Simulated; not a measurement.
# AlHO + H2: a complex and its separated parts

The complex below is one end of an elementary step. How strongly is it bound against its free parts?

Computed with an electronic-structure code, Gaussian basis. Level: PBE0-D4/def2-TZVP structures, single points in def2-TZVPP, no counterpoise correction.

Levels: SPW92, PBE-D4, BLYP-D4, r2SCAN-D4, B97M-V, PBE0-D4, B3LYP-D4, r2SCAN0-D4, BHLYP-D4, CAM-B3LYP-D4, wB97X-V, wB97M-V, B2PLYP, PBE-QIDH, RPA on PBE, Hartree-Fock, MP2, CCSD, CCSD(T).

Cores are frozen in the correlated methods. B3LYP uses VWN-RPA correlation. B2PLYP carries no dispersion term here.

79 further runs of the same task are left out: 1 that didn't finish, 78 set aside as unsound or not needed.

### Step 1. Where the work starts

The complex: 5 atoms, charge 0, spin multiplicity 1.

Atoms are counted from 1 here; the program's logs count them from 0.

Bond lengths: Al1–O4 1.682 Å, H2–H3 0.748 Å, O4–H5 0.951 Å. Angles: Al1–O4–H5 160.4°.

Geometry (Å):

```xyz
5
charge 0, multiplicity 1
Al   -1.11480   -0.56040    1.94665
H     0.31959   -0.44097   -1.50646
H     0.50203   -0.59653   -2.21456
O    -0.12965    0.43289    1.01343
H     0.42293    1.16511    0.76094
```

Its parts: AlHO holds atoms 1, 4, 5; H2 holds atoms 2, 3. Each part counts its atoms afresh in its own runs.

### Step 2. Relaxing AlHO alone

relax-a/in.yaml reads:

```yaml
crystal:
  periodic: [false, false, false]
  atoms:
    - {symbol: Al, position_ang: [-1.114803, -0.560398, 1.946648]}
    - {symbol: O, position_ang: [-0.129645, 0.432886, 1.013429]}
    - {symbol: H, position_ang: [0.422928, 1.165113, 0.760943]}
basis:
  gaussian: {orbitals: def2-TZVP}
hamiltonian: {xc: pbe0, dispersion: d4}
relax: {f_tol: 0.005, max_steps: 200}
```

Run with:

```
$ dft run in.yaml --threads 2 --pin off --events-out ev --progress --plain --max-ram 4352MiB
```

After this run come: Relaxing H2 alone; SPW92/def2-TZVPP; PBE-D4/def2-TZVPP; BLYP-D4/def2-TZVPP; r2SCAN-D4/def2-TZVPP; B97M-V/def2-TZVPP; PBE0-D4/def2-TZVPP; B3LYP-D4/def2-TZVPP; r2SCAN0-D4/def2-TZVPP; BHLYP-D4/def2-TZVPP; CAM-B3LYP-D4/def2-TZVPP; wB97X-V/def2-TZVPP; wB97M-V/def2-TZVPP; B2PLYP/def2-TZVPP; PBE-QIDH/def2-TZVPP; RPA on PBE/def2-TZVPP; CCSD(T)/def2-TZVPP; CCSD(T)/def2-QZVPP; Vibrations of AlHO; Vibrations of H2.

Q: Predict the outcome of this session. Wanted: complex less parts, CCSD(T)/def2-TZVPP; with zero-point energy; largest T1 diagnostic.

**Answer**, as computed:

```
                              quantity           value
complex less parts, CCSD(T)/def2-TZVPP  -0.58 kcal/mol
                with zero-point energy  +0.46 kcal/mol
                 largest T1 diagnostic           0.015
```

**Reading.** At CCSD(T) the complex lies 0.58 kcal/mol below its parts. The functionals run from wB97M-V, off by -0.02 kcal/mol, to SPW92, off by -0.75 kcal/mol, against CCSD(T). By rung, the mean size of the error is: LDA 0.75, GGA 0.27, meta-GGA 0.15, hybrid 0.14, range-separated hybrid 0.08, double hybrid 0.16 kcal/mol. PBE-D4 gives a relative energy 0.41 kcal/mol too low, an error of 70 % of the reference. No counterpoise was applied, and triple zeta lacks some correlation, so the CCSD(T) reference has a basis error of its own, and close matches with it are partly luck.

Cost: 136 of the runs behind this (inputs of 2 to 5 atoms) took 0.1 to 36 s of wall time each (median 0.7 s), on 2 threads of Arm Neoverse V2. For example: PBE-D4/def2-TZVPP (7 runs, 2 to 5 atoms), 0.1 to 0.6 s each; B3LYP-D4/def2-TZVPP (7 runs, 2 to 5 atoms), 0.1 to 0.75 s each; CCSD(T)/def2-TZVPP (7 runs, 2 to 5 atoms), 0.1 to 2.7 s each; wB97X-V/def2-TZVPP (7 runs, 2 to 5 atoms), 0.2 to 2.1 s each; CCSD(T)/def2-QZVPP (4 runs, 2 to 3 atoms), 0.2 to 4.4 s each; PBE0-D4/def2-TZVP (2 runs, 5 atoms), 16 to 36 s each. Each time covers all that its run computed. The hosts were shared, and the program was a development build.
